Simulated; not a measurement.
# CsGe3Cl: from a guess to a relaxed structure, part 3 of 3

The task: take a trial cell of CsGe3Cl to zero force and stress.

DFT PBE, scalar-relativistic, plane waves, PAW.

### 4 Coarse relaxation, continued

The end of the coarse run is made exact in the group found at a tolerance of 0.06 Å and reduced to its primitive cell.

The input, input.yaml:

```yaml
crystal:
  lattice:
    - [2.905945552, 1.6777484467, 6.9583118845]
    - [-2.905945552, 1.6777484467, 6.9583118845]
    - [0.0, -3.3554968934, 6.9583118845]
  atoms:
    - { symbol: Cs, position: [0.5, 0.5, 0.5] }
    - { symbol: Ge, position: [0.5, 0.5, 0.0] }
    - { symbol: Ge, position: [0.0, 0.5, 0.5] }
    - { symbol: Ge, position: [0.5, 0.0, 0.5] }
    - { symbol: Cl, position: [0.0, 0.0, 0.0] }
basis:
  ecutwfc: 420
kpoints:
  mp_grid: { grid: [6, 6, 6] }
hamiltonian:
  xc: pbe
scf:
  occupations: { method: gaussian, width: 0.1 }
  lower_state_search: "off"
output:
  forces: true
  stress: true
  eigenvalues: true
relax:
  adjacent_minimum: "off"
  f_tol: 0.04
  max_steps: 70
  cell: { stress_tol: 0.4 }
```

Started as:

```sh
dft run input.yaml --threads 1 --pin off --max-ram 2048MiB --backend cpu --events-out ev --progress --plain --runs-dir out
```

The program printed, shortened:

```text
Warning: RAYON_NUM_THREADS=1 ignored (pool sized by the plan → 1); use --threads N
[...]
Pseudopotentials: kind: paw
Pseudopotential: Cs, paw, valence charge 9, recommended cutoff 420 eV (normal), Cs.paw
Pseudopotential: Ge, paw, valence charge 14, recommended cutoff 420 eV (normal), Ge.paw
Pseudopotential: Cl, paw, valence charge 7, recommended cutoff 420 eV (normal), Cl.paw
Functional definition: PBE
[...]
Crystal: 5 atoms, lattice volume = 203.549 Å³
[...]
  cell:  # Å, volume = 200.3093 Å³
    - [2.872475755345754, 1.6584246505895448, 7.008060361009271]
    - [-2.872475755345754, 1.6584246505895448, 7.008060361009271]
    - [-1.1248499363055226e-18, -3.3168493011790896, 7.008060361009271]
  atoms:
    - { symbol: Cs, position: [0.5000000000000001, 0.5000000000000001, 0.5000000000000001] }
    - { symbol: Ge, position: [0.5, 0.5, 0.0] }
    - { symbol: Ge, position: [0.0, 0.5, 0.5] }
    - { symbol: Ge, position: [0.5, 0.0, 0.5] }
    - { symbol: Cl, position: [-7.896667290022656e-35, 6.242106043825271e-35, 2.807816264772929e-35] }
```

It took 66 s on 1 thread of Intel Xeon Platinum 8259CL at 2.50GHz (Skylake/Cascade Lake), shared host; peak memory 0.67 GiB.

The steps of the relaxation:

| step | energy from step 1 (eV/cell) | largest force component (eV/Å) | pressure (GPa) | volume (Å³) |
| --- | --- | --- | --- | --- |
| 1 | 0.0000 | 0.0000 | -0.44 | 203.55 |
| 2 | -0.0163 | 0.0000 | 0.07 | 200.31 |
| 3 | -0.0162 | 0.0000 | 0.07 | 200.31 |

Step 1 is the start. Step 3 repeats the geometry before it on a plane-wave basis chosen anew for that cell, so its energy need not be comparable with the rows above.

Lengths and angles in the start's conventional setting:

|  | before | after | change |
| --- | --- | --- | --- |
| a (Å) | 5.812 | 5.745 | -1.2 % |
| b (Å) | 5.812 | 5.745 | -1.2 % |
| c (Å) | 20.875 | 21.024 | +0.7 % |
| volume (Å³/atom) | 40.71 | 40.06 | -1.6 % |
| shortest distance (Å) | 2.906 | 2.872 | -1.2 % |
| space group (0.01 Å) | R-3m | R-3m | same |

Forces and stress were held to the start's 12 operations: a distortion of lower symmetry was not tested.

### 5 Full relaxation

The end of the coarse run is made exact in the group found at a tolerance of 0.06 Å and reduced to its primitive cell.

The input, input.yaml:

```yaml
crystal:
  lattice:
    - [2.8724757553, 1.6584246506, 7.008060361]
    - [-2.8724757553, 1.6584246506, 7.008060361]
    - [0.0, -3.3168493012, 7.008060361]
  atoms:
    - { symbol: Cs, position: [0.5, 0.5, 0.5] }
    - { symbol: Ge, position: [0.5, 0.5, 0.0] }
    - { symbol: Ge, position: [0.0, 0.5, 0.5] }
    - { symbol: Ge, position: [0.5, 0.0, 0.5] }
    - { symbol: Cl, position: [0.0, 0.0, 0.0] }
basis:
  ecutwfc: 420
kpoints:
  mp_grid: { grid: [12, 12, 12] }
hamiltonian:
  xc: pbe
scf:
  occupations: { method: gaussian, width: 0.1 }
output:
  forces: true
  stress: true
  eigenvalues: true
relax:
  adjacent_minimum: "off"
  f_tol: 0.01
  max_steps: 80
  cell: { stress_tol: 0.05 }
```

Started as:

```sh
dft run input.yaml --threads 1 --pin off --max-ram 2048MiB --backend cpu --events-out ev --progress --plain --runs-dir out
```

The program printed, shortened:

```text
Warning: RAYON_NUM_THREADS=1 ignored (pool sized by the plan → 1); use --threads N
[...]
[... 5 set-up lines as earlier in the session ...]
[...]
Crystal: 5 atoms, lattice volume = 200.309 Å³
[...]
  cell:  # Å, volume = 200.9983 Å³
    - [2.8637974337241054, 1.653414219265172, 7.074850512196494]
    - [-2.8637974337241054, 1.653414219265172, 7.074850512196494]
    - [-2.3347027347792957e-34, -3.306828438530344, 7.074850512196494]
  atoms:
    - { symbol: Cs, position: [0.5, 0.5, 0.5] }
    - { symbol: Ge, position: [0.5, 0.5, 0.0] }
    - { symbol: Ge, position: [0.0, 0.5, 0.5] }
    - { symbol: Ge, position: [0.5, 0.0, 0.5] }
    - { symbol: Cl, position: [3.809743022385201e-35, 2.6922807654150035e-35, 3.734887245053345e-35] }
```

Wall time 6.4 min (1 thread of Intel Xeon Platinum 8259CL at 2.50GHz (Skylake/Cascade Lake), shared host); peak memory 1.2 GiB.

The steps of the relaxation:

```csv
step,energy from step 1 (eV/cell),largest force component (eV/Å),pressure (GPa),volume (Å³)
1,0.0000,0.0000,-0.04,200.31
2,-0.0020,0.0000,0.08,199.94
3,-0.0028,0.0000,0.04,201.00
4,-0.0028,0.0000,0.04,201.00
```

Step 1 is the start. Step 4 repeats the geometry before it on a plane-wave basis chosen anew for that cell, so its energy need not be comparable with the rows above.

Lengths and angles in the start's conventional setting:

|  | before | after | change |
| --- | --- | --- | --- |
| a (Å) | 5.745 | 5.728 | -0.3 % |
| b (Å) | 5.745 | 5.728 | -0.3 % |
| c (Å) | 21.024 | 21.225 | +1.0 % |
| volume (Å³/atom) | 40.06 | 40.20 | +0.3 % |
| shortest distance (Å) | 2.872 | 2.864 | -0.3 % |
| space group (0.01 Å) | R-3m | R-3m | same |

Forces and stress were held to the start's 12 operations: a distortion of lower symmetry was not tested.

### 6 Outcome

What follows sums up all 3 parts. Changes of volume or cell count from the first structure of part 1.

| quantity | value |
| --- | --- |
| symmetry at the end (tolerance 0.05 Å) | space group R-3m (No. 166) |
| conventional cell | a = 5.728 Å, b = 5.728 Å, c = 21.225 Å, α = 90.00°, β = 90.00°, γ = 120.00° |
| volume | 40.20 Å³/atom |
| energy over the elements (uncorrected; H, N, O, F and Cl as molecules) | +0.14 eV/atom |
| gap on the mesh | none (metal) |

The space group R-3m (No. 166) is kept, and the volume per atom grows by 28.0 % from the first guess. The formation energy is positive, so the separate elements lie lower. No finished test with a distortion of lower symmetry is shown, so the end may be a saddle point.
